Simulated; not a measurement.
# Ge5CN8: the cell at several levels of theory

How does the equilibrium cell of Ge5CN8 in the beta-nitride host structure depend on the functional? It is relaxed with PBE and r2SCAN. This is a trial cell built on a prototype, not taken from a measured structure, and it needn't be the compound's ground state.

The runs shown are made with an electronic-structure code. PAW datasets, plane waves, zero pressure. Computed, not measured; no magnetism was allowed, and the structure may never have been made.

**1. The cell**

This is the cell as the run starts from it, not yet at rest; its lengths are not the crystal's.

The symmetry is Pm (No. 6, monoclinic); conventional cell a = 7.639 Å, b = 2.918 Å, c = 7.639 Å, β = 120.0°, 10.53 Å³ an atom. Near Ge stand 4 N at 1.74 Å.

Structure file:

```xyz
14
Lattice="7.6391 0.0000 0.0000 0.0000 2.9184 0.0000 -3.8196 0.0000 6.6157" Properties=species:S:1:pos:R:3 pbc="T T T"
Ge    1.3857    1.4592    5.4576
Ge    5.4192    0.0000    1.5288
Ge    3.6056    0.0000    3.9288
Ge    0.2140    1.4592    2.6869
Ge   -1.5997    1.4592    5.0869
C     2.4339    0.0000    1.1581
N     0.0000    1.4592    4.4104
N     3.8196    0.0000    2.2052
N     2.7939    1.4592    4.4315
N     1.4152    0.0000    6.4119
N    -2.4409    0.0000    4.6353
N     6.2604    1.4592    1.9803
N     1.0257    0.0000    2.1841
N     2.4044    1.4592    0.2038
```

**2. Relaxation with PBE**

Input file input.yaml:

```yaml
crystal:
  lattice:
    - [7.63911055, 0.0, 0.0]
    - [0.0, 2.91840453, 0.0]
    - [-3.81955527, 0.0, 6.6156638]
  atoms:
    - { symbol: Ge, position: [0.59386372, 0.5, 0.82494615] }
    - { symbol: Ge, position: [0.82494615, 0.0, 0.23108243] }
    - { symbol: Ge, position: [0.76891757, 0.0, 0.59386372] }
    - { symbol: Ge, position: [0.23108243, 0.5, 0.40613628] }
    - { symbol: Ge, position: [0.17505385, 0.5, 0.76891757] }
    - { symbol: C, position: [0.40613628, 0.0, 0.17505385] }
    - { symbol: "N", position: [0.33333334, 0.5, 0.66666667] }
    - { symbol: "N", position: [0.66666666, 0.0, 0.33333333] }
    - { symbol: "N", position: [0.70065891, 0.5, 0.6698534] }
    - { symbol: "N", position: [0.6698534, 0.0, 0.96919449] }
    - { symbol: "N", position: [0.03080551, 0.0, 0.70065891] }
    - { symbol: "N", position: [0.96919449, 0.5, 0.29934109] }
    - { symbol: "N", position: [0.29934109, 0.0, 0.3301466] }
    - { symbol: "N", position: [0.3301466, 0.5, 0.03080551] }
kpoints:
  mp_grid: { grid: [4, 8, 4] }
hamiltonian:
  xc: pbe
scf:
  occupations: { method: fermi_dirac, width: 0.02 }
relax:
  f_tol: 0.005
  cell: {}
```

What it wrote:

```text
Engine: dft, x86_64-unknown-linux-gnu
Pseudopotentials: kind: paw
Pseudopotential: Ge, paw, valence charge 14, recommended cutoff 420 eV (normal), Ge.paw
Pseudopotential: C, paw, valence charge 4, recommended cutoff 420 eV (normal), C.paw
Pseudopotential: N, paw, valence charge 5, recommended cutoff 420 eV (normal), N.paw
Functional definition: PBE
  parameter kappa = 0.804
  parameter beta = 0.06672455060314922
  exchange = pbe_x(kappa = kappa, mu = beta*pi^2/3)
  correlation = pbe_c(beta = beta)
Crystal: 14 atoms, lattice volume = 147.490 Å³
Basis set: ecut = 420 eV, 2883 PW (Γ), exchange–correlation on 108×40×108 points (8 copies of the dense FFT grid, shifted against one another)
Bands: 71, of which v1, the nominal top of the filled ones, is band 57 counted from 1 (56 counted from 0)
Symmetry: 2 space group operations
Space group: Pm (ITA 6), of the structure as read, at distance tolerance 5.3e-5 Å
k-points: 50 of 128 (time reversal used)
Non-local potential: Ge, projectors of the file, l = 0: 2, l = 1: 2, l = 2: 3, l = 3: 1
Non-local potential: C, projectors of the file, l = 0: 2, l = 1: 2, l = 2: 1
Non-local potential: N, projectors of the file, l = 0: 2, l = 1: 2, l = 2: 1
PAW form: soft (Blöchl's): semilocal exchange-correlation on the pseudo side does not see the compensation charge
PAW one-centre angular grid: Ge, 590 points (default); XC on 64 Gauss nodes
PAW one-centre angular grid: C, 110 points (default); XC on 64 Gauss nodes
PAW one-centre angular grid: N, 110 points (default); XC on 64 Gauss nodes
Initial density: superposition of atomic densities (neutral atoms: chi_scale 0, normalization atom), corrected by the library's trained network
Initial wavefunctions: pseudopotential atomic-orbital guess
Functional: x = pbe(κ = 0.804, μ = 0.2195149727645171), c = pbe(β = 0.06672455060314922)
SCF iter   1: F=—  HF=-24789.633095 eV  |F-HF|=—  |Δ(HF+E_count)|=         —  Δρ=5.79e-3  dr2=8.87e-2  ethr=1.77e-3  ⟨swp⟩=6.0  Hψ=13136  notcnv=0  defer=158
preconditioner: auto → Resta (q_TF=auto, 2.614 Å⁻¹)  ε∞=3.4  [insulator: Δε(μ)=1.539 eV  Ē_g=21.230 eV  σ=0.020 eV  W_gap=1.00  n_scr=44 (ndim 8)  ℏωp=32.6 eV  f_vac=0.064  D(μ)=0.00/eV (n_scr^D=0)  ε∞_Penn≈3.4]
SCF iter   2: F=—  HF=-24789.615960 eV  |F-HF|=—  |Δ(HF+E_count)|=   1.71e-2  Δρ=3.06e-3  dr2=1.11e-2  ethr=7.78e-5  ⟨swp⟩=2.5  Hψ=4927  notcnv=0  defer=375
SCF iter   3: F=—  HF=-24789.614098 eV  |F-HF|=—  |Δ(HF+E_count)|=   1.86e-3  Δρ=1.18e-3  dr2=2.77e-3  ethr=9.78e-6  ⟨swp⟩=2.1  Hψ=4818  notcnv=0  defer=375
SCF iter   4: F=—  HF=-24789.613631 eV  |F-HF|=—  |Δ(HF+E_count)|=   4.68e-4  Δρ=3.57e-4  dr2=2.11e-4  ethr=2.43e-6  ⟨swp⟩=2.0  Hψ=4606  notcnv=0  defer=375
SCF iter   5: F=—  HF=-24789.613532 eV  |F-HF|=—  |Δ(HF+E_count)|=   9.90e-5  Δρ=1.61e-4  dr2=4.62e-5  ethr=1.85e-7  ⟨swp⟩=2.0  Hψ=4516  notcnv=0  defer=375
SCF iter   6: F=—  HF=-24789.613838 eV  |F-HF|=—  |Δ(HF+E_count)|=   3.06e-4  Δρ=6.46e-5  dr2=7.11e-6  ethr=4.05e-8  ⟨swp⟩=2.0  Hψ=4753  notcnv=0  defer=375
SCF iter   7: F=—  HF=-24789.613841 eV  |F-HF|=—  |Δ(HF+E_count)|=   2.83e-6  Δρ=2.53e-5  dr2=1.08e-6  ethr=6.24e-9  ⟨swp⟩=2.0  Hψ=4564  notcnv=0  defer=375
SCF iter   8: F=—  HF=-24789.613842 eV  |F-HF|=—  |Δ(HF+E_count)|=   1.40e-6  Δρ=8.39e-6  dr2=1.36e-7  ethr=9.45e-10  ⟨swp⟩=2.0  Hψ=4705  notcnv=0  defer=375
SCF iter   9: F=-24789.613842 eV  HF=-24789.613842 eV  |F-HF|=2.65e-8  |Δ(HF+E_count)|=   2.18e-7  Δρ=3.74e-6  dr2=2.30e-8  ethr=8.77e-11  ⟨swp⟩=4.2  Hψ=11006  notcnv=0
SCF 1 converged in 9 iterations: F = -24789.613842 eV  dr2 = 2.30e-8
relax step   1: F+E_penalty+E_count = -24789.61384241 eV  Δ(F+E_penalty+E_count) = +0.000e0 eV  max|allowed force component| = 6.935e0 eV/Å  Δτ_max = 0.0000 Å  P = +32.779 GPa  Ω = 147.490 Å³  (9 SCF iters, dr2 threshold 1.00e-7 eV, accepted)
[... from here on, the SCF cycles and remarks between the steps are left out ...]
relax step   2: F+E_penalty+E_count = -24792.87454276 eV  Δ(F+E_penalty+E_count) = -3.261e0 eV  max|allowed force component| = 3.417e0 eV/Å  Δτ_max = 0.1726 Å  P = +11.433 GPa  Ω = 155.337 Å³  energy of the carried Pulay correction = -2.622e-2 eV  (8 SCF iters, dr2 threshold 1.40e-6 eV, accepted)
relax step   3: F+E_penalty+E_count = -24793.72708799 eV  Δ(F+E_penalty+E_count) = -8.525e-1 eV  max|allowed force component| = 2.972e0 eV/Å  Δτ_max = 0.1968 Å  P = +3.657 GPa  Ω = 161.209 Å³  energy of the carried Pulay correction = -4.497e-2 eV  (9 SCF iters, dr2 threshold 1.40e-6 eV, accepted)
relax step   4: F+E_penalty+E_count = -24793.85407946 eV  Δ(F+E_penalty+E_count) = -1.270e-1 eV  max|allowed force component| = 9.376e-1 eV/Å  Δτ_max = 0.2000 Å  P = -1.299 GPa  Ω = 163.512 Å³  energy of the carried Pulay correction = -5.214e-2 eV  (8 SCF iters, dr2 threshold 1.40e-6 eV, accepted)
relax step   5: F+E_penalty+E_count = -24794.03576622 eV  Δ(F+E_penalty+E_count) = -1.817e-1 eV  max|allowed force component| = 3.284e-1 eV/Å  Δτ_max = 0.2000 Å  P = -0.280 GPa  Ω = 162.688 Å³  energy of the carried Pulay correction = -4.958e-2 eV  (8 SCF iters, dr2 threshold 1.40e-6 eV, accepted)
relax step   6: F+E_penalty+E_count = -24794.07418055 eV  Δ(F+E_penalty+E_count) = -3.841e-2 eV  max|allowed force component| = 2.709e-1 eV/Å  Δτ_max = 0.0838 Å  P = +0.856 GPa  Ω = 160.979 Å³  energy of the carried Pulay correction = -4.425e-2 eV  (7 SCF iters, dr2 threshold 1.40e-6 eV, accepted)
relax step   7: F+E_penalty+E_count = -24794.08695052 eV  Δ(F+E_penalty+E_count) = -1.277e-2 eV  max|allowed force component| = 1.393e-1 eV/Å  Δτ_max = 0.0386 Å  P = +0.165 GPa  Ω = 161.301 Å³  energy of the carried Pulay correction = -4.526e-2 eV  (7 SCF iters, dr2 threshold 1.40e-6 eV, accepted)
relax step   8: F+E_penalty+E_count = -24794.08937567 eV  Δ(F+E_penalty+E_count) = -2.425e-3 eV  max|allowed force component| = 4.487e-2 eV/Å  Δτ_max = 0.0113 Å  P = +0.038 GPa  Ω = 161.302 Å³  energy of the carried Pulay correction = -4.526e-2 eV  (6 SCF iters, dr2 threshold 1.21e-6 eV, accepted)
relax step   9: F+E_penalty+E_count = -24794.08971887 eV  Δ(F+E_penalty+E_count) = -3.432e-4 eV  max|allowed force component| = 5.760e-2 eV/Å  Δτ_max = 0.0173 Å  P = +0.045 GPa  Ω = 161.129 Å³  energy of the carried Pulay correction = -4.472e-2 eV  (7 SCF iters, dr2 threshold 1.26e-7 eV, rejected (line search))
relax step  10: F+E_penalty+E_count = -24794.08992202 eV  Δ(F+E_penalty+E_count) = -5.464e-4 eV  max|allowed force component| = 1.594e-2 eV/Å  Δτ_max = 0.0086 Å  P = +0.015 GPa  Ω = 161.253 Å³  energy of the carried Pulay correction = -4.511e-2 eV  (10 SCF iters, accepted)
relax step  11: F+E_penalty+E_count = -24794.09005666 eV  Δ(F+E_penalty+E_count) = -1.346e-4 eV  max|allowed force component| = 9.255e-3 eV/Å  Δτ_max = 0.0050 Å  P = -0.015 GPa  Ω = 161.223 Å³  energy of the carried Pulay correction = -4.502e-2 eV  (7 SCF iters, dr2 threshold 1.59e-8 eV, accepted)
relax step  12: F+E_penalty+E_count = -24794.09006869 eV  Δ(F+E_penalty+E_count) = -1.203e-5 eV  max|allowed force component| = 8.191e-3 eV/Å  Δτ_max = 0.0032 Å  P = -0.001 GPa  Ω = 161.210 Å³  energy of the carried Pulay correction = -4.498e-2 eV  (7 SCF iters, dr2 threshold 5.35e-9 eV, rejected (line search))
relax step  13: F+E_penalty+E_count = -24794.09010561 eV  Δ(F+E_penalty+E_count) = -4.895e-5 eV  max|allowed force component| = 3.856e-3 eV/Å  Δτ_max = 0.0007 Å  P = +0.004 GPa  Ω = 161.210 Å³  energy of the carried Pulay correction = -4.498e-2 eV  (8 SCF iters, accepted)
relax step  14: F+E_penalty+E_count = -24794.16616126 eV  Δ(F+E_penalty+E_count) = -7.606e-2 eV  max|allowed force component| = 8.612e-3 eV/Å  Δτ_max = 0.0000 Å  P = +0.659 GPa  Ω = 161.210 Å³  stress off target by 8.20e-1 GPa  SCF on the basis re-selected at this cell (its energy is not comparable with the rows above)  (10 SCF iters)
relax step  15: F+E_penalty+E_count = -24794.16443221 eV  Δ(F+E_penalty+E_count) = +1.729e-3 eV  max|allowed force component| = 1.698e-1 eV/Å  Δτ_max = 0.0102 Å  P = +0.009 GPa  Ω = 161.885 Å³  energy of the carried Pulay correction = -2.183e-3 eV  (6 SCF iters, dr2 threshold 1.40e-6 eV, accepted)
relax step  16: F+E_penalty+E_count = -24794.16548564 eV  Δ(F+E_penalty+E_count) = -1.053e-3 eV  max|allowed force component| = 2.814e-2 eV/Å  Δτ_max = 0.0059 Å  P = -0.035 GPa  Ω = 161.903 Å³  energy of the carried Pulay correction = -2.244e-3 eV  (5 SCF iters, dr2 threshold 1.40e-6 eV, accepted)
relax step  17: F+E_penalty+E_count = -24794.16563047 eV  Δ(F+E_penalty+E_count) = -1.448e-4 eV  max|allowed force component| = 9.760e-3 eV/Å  Δτ_max = 0.0014 Å  P = +0.009 GPa  Ω = 161.878 Å³  energy of the carried Pulay correction = -2.162e-3 eV  (5 SCF iters, dr2 threshold 4.95e-8 eV, accepted)
relax step  18: F+E_penalty+E_count = -24794.16562948 eV  Δ(F+E_penalty+E_count) = +9.956e-7 eV  max|allowed force component| = 3.265e-3 eV/Å  Δτ_max = 0.0004 Å  P = +0.007 GPa  Ω = 161.881 Å³  energy of the carried Pulay correction = -2.171e-3 eV  (5 SCF iters, dr2 threshold 5.95e-9 eV, accepted)
relax step  19: F+E_penalty+E_count = -24794.16766851 eV  Δ(F+E_penalty+E_count) = -2.039e-3 eV  max|allowed force component| = 3.161e-3 eV/Å  Δτ_max = 0.0000 Å  P = +0.012 GPa  Ω = 161.881 Å³  stress off target by 1.97e-2 GPa  SCF on the basis re-selected at this cell (its energy is not comparable with the rows above)  (7 SCF iters)
basis re-selected at this cell: Δ(F+E_penalty+E_count) = -2.039e-3 eV, ΔP = +0.006 GPa vs the last step (what re-selecting the basis moved, of the pressure what is left beyond the Pulay correction that the steps carried, after the strain that the cell walked since its last selection, with what the two solves' SCF thresholds leave and, on support functions, any second-order correction that the steps lacked; it is no measure of the basis error at this ecutwfc). This SCF's stress stands 1.97e-2 GPa from its target on what of the cell is left free (relax.cell.stress_tol is 5.00e-2 GPa) and its largest allowed force component is 3.16e-3 eV/Å (relax.f_tol is 5.00e-3 eV/Å): within both
SCF converged after 7 iterations
Free energy (F): -24794.167669 eV
Harris-Foulkes:  -24794.167669 eV  (|F-HF|=4.37e-11)
Internal energy: -24794.167669 eV  (E = F + TS)
E sigma→0 (E₀):  -24794.167669 eV
Fermi energy:    9.494625 eV
--- Per-component energies (eV) ---
  E_band       = -674.921984
  E_kinetic    = 1692.826179
  E_local      = -14318.068362  (includes V_loc(G=0)·N_el)
  E_nonlocal   = 2509.429452
  E_hartree    = 6095.071874
  E_xc         = -900.538795
  E_vxc        = -987.001682  (∫ρ·V_xc dr)
  E_paw        = -11240.158457  (= ΣΔE_a)
  E_vpaw       = -1762.254022  (= ΣTr[D̂ρ^β])
  E_aug_tail   = 0.002040  (compensation charges beyond the density's cutoff)
  E_ewald      = -8632.731601
  E_smearing   = -0.000000  (= −TS)
  E_closure    = 0.000000  (closes the sum)
  Σ components = -24794.167669   (vs F -24794.167669, Δ=0.00e0)
--- Forces (eV/Å), atoms counted from 1 ---
  atom   1  Ge    -0.00202744     0.00000000     0.00055475
  atom   2  Ge     0.00248923     0.00000000    -0.00022955
  atom   3  Ge     0.00130679    -0.00000000     0.00076878
  atom   4  Ge     0.00074494    -0.00000000     0.00154885
  atom   5  Ge    -0.00035126    -0.00000000     0.00216610
  atom   6  C      0.00194795    -0.00000000     0.00316085
  atom   7  N      0.00148366    -0.00000000    -0.00233696
  atom   8  N     -0.00252848     0.00000000    -0.00203856
  atom   9  N      0.00040648     0.00000000    -0.00102418
  atom  10  N      0.00058039    -0.00000000     0.00080520
  atom  11  N     -0.00120508     0.00000000    -0.00042465
  atom  12  N     -0.00203893    -0.00000000    -0.00004114
  atom  13  N     -0.00004921    -0.00000000    -0.00101291
  atom  14  N     -0.00075711     0.00000000    -0.00189529
  max |Σ_I F_I| component: 1.92e-6 eV/Å
--- Stress (GPa, compression-positive) ---
        0.003374       0.000000       0.002921
        0.000000       0.019700       0.000000
        0.002921       0.000000       0.014047
  P = ⅓ Tr σ = 0.0124 GPa (0.124 kbar)
--- Band table (eV; the first three rows and the last of 50) ---
  k-point 0: bands = ["-16.0356", "-15.9056", "-15.8955", "-15.8518", "-15.8186", "-15.8061", "-15.7911", "-15.7444", "-15.7102", "-15.6964", "-15.6720", "-15.6491", "-15.5996", "-15.5919", "-15.5871", "-15.5448", "-15.5441", "-15.5030", "-15.4951", "-15.4234", "-15.4003", "-15.3971", "-15.3750", "-15.3276", "-15.3135", "-10.0466", "-8.3147", "-7.4670", "-7.3499", "-6.8515", "-6.4782", "-5.5913", "-4.6841", "-0.8182", "-0.2390", "0.8875", "1.3355", "1.4087", "3.1154", "3.3649", "3.5917", "4.5391", "4.8669", "4.8869", "5.4328", "5.4453", "5.9839", "6.1409", "6.1930", "6.5607", "7.5584", "7.8302", "7.9974", "8.1763", "8.6327", "8.7035", "8.8431", "10.0508", "11.3300", "12.3278", "12.5412", "12.7719", "12.8575", "14.4880", "14.7048", "14.7593", "15.2678", "16.1010", "16.4776", "16.7743", "17.4114"]
[... 3 lines left out ...]
--- Relaxed structure (17 steps of the walk, 15 accepted, 2 SCFs on fresh bases) ---
  F+E_penalty+E_count = -24794.16766851 eV   max|allowed force component| = 3.161e-3 eV/Å   (the final SCF, on the basis selected at the relaxed cell)
  cell:  # Å, volume = 161.8807 Å³
    - [7.683058740269115, 0.0, 0.08397628502362117]
    - [0.0, 3.0572836871791953, 0.0]
    - [-3.7688037689446983, 0.0, 6.850486687484145]
  atoms:
    - { symbol: Ge, position: [0.583837447518303, 0.49999999999999994, 0.8312970061168403] }
    - { symbol: Ge, position: [0.8274698261825282, 0.0, 0.22709194780651068] }
    - { symbol: Ge, position: [0.746605869113375, 0.0, 0.5832227376435817] }
    - { symbol: Ge, position: [0.25448460879663853, 0.49999999999999994, 0.40163606335285607] }
    - { symbol: Ge, position: [0.1710186754893694, 0.49999999999999994, 0.7973515520903969] }
    - { symbol: C, position: [0.43110516919881176, 0.0, 0.19895932706838282] }
    - { symbol: N, position: [0.3199872785912265, 0.49999999999999994, 0.6646689838957882] }
    - { symbol: N, position: [0.6370818214794141, 0.0, 0.31286189643837364] }
    - { symbol: N, position: [0.648903132767483, 0.49999999999999994, 0.6308189003530307] }
    - { symbol: N, position: [0.6969541566153756, 0.0, 0.9638744977762792] }
    - { symbol: N, position: [0.01687629097831056, 0.0, 0.7262976197456518] }
    - { symbol: N, position: [0.9780828268858044, 0.49999999999999994, 0.309925926041909] }
    - { symbol: N, position: [0.3106937632569359, 0.0, 0.29382441411188037] }
    - { symbol: N, position: [0.3768991331264246, 0.49999999999999994, 0.05816912755851832] }
```

Run time: 39 s. Hardware: 1 × NVIDIA H100 80GB HBM3 with 2 threads of AMD EPYC 7R13 (Zen 3), shared host; peak host memory 1.3 GiB.

The steps:

```tsv
step	energy change (meV/atom)	largest force (eV/Å)	pressure (GPa)	volume (Å³/atom)
1	0.0	6.9345	32.78	10.535
2	-232.9	3.4169	11.43	11.096
3	-293.8	2.9718	3.66	11.515
4	-302.9	0.9376	-1.30	11.679
5	-315.9	0.3284	-0.28	11.621
6	-318.6	0.2709	0.86	11.498
7	-319.5	0.1393	0.17	11.521
8	-319.7	0.0449	0.04	11.522
9*	-319.7	0.0576	0.05	11.509
10	-319.7	0.0159	0.01	11.518
11	-319.7	0.0093	-0.01	11.516
12*	-319.7	0.0082	0.00	11.515
13	-319.7	0.0039	0.00	11.515
14	-325.2	0.0086	0.66	11.515
15	-325.0	0.1698	0.01	11.563
16	-325.1	0.0281	-0.04	11.564
17	-325.1	0.0098	0.01	11.563
18	-325.1	0.0033	0.01	11.563
19	-325.3	0.0032	0.01	11.563
```

A star marks a trial step that the optimiser took back.

Steps 14, 19 solve the same cell on a plane-wave basis chosen anew, so the energy can jump there without a move.

The table lists every geometry solved, with passes on a fresh basis, whose energies don't compare exactly with the rows above.

```
                        before    after    change
                a (Å)    7.639    7.684   +0.58 %
                b (Å)    2.918    3.057   +4.76 %
                c (Å)    7.639    7.819   +2.35 %
                β (°)  120.000  118.191   -1.51 %
     volume (Å³/atom)   10.535   11.563   +9.76 %
shortest distance (Å)    1.737    1.402  -19.27 %
          space group       Pm       Pm      same
```

[end of part 1 of 2]
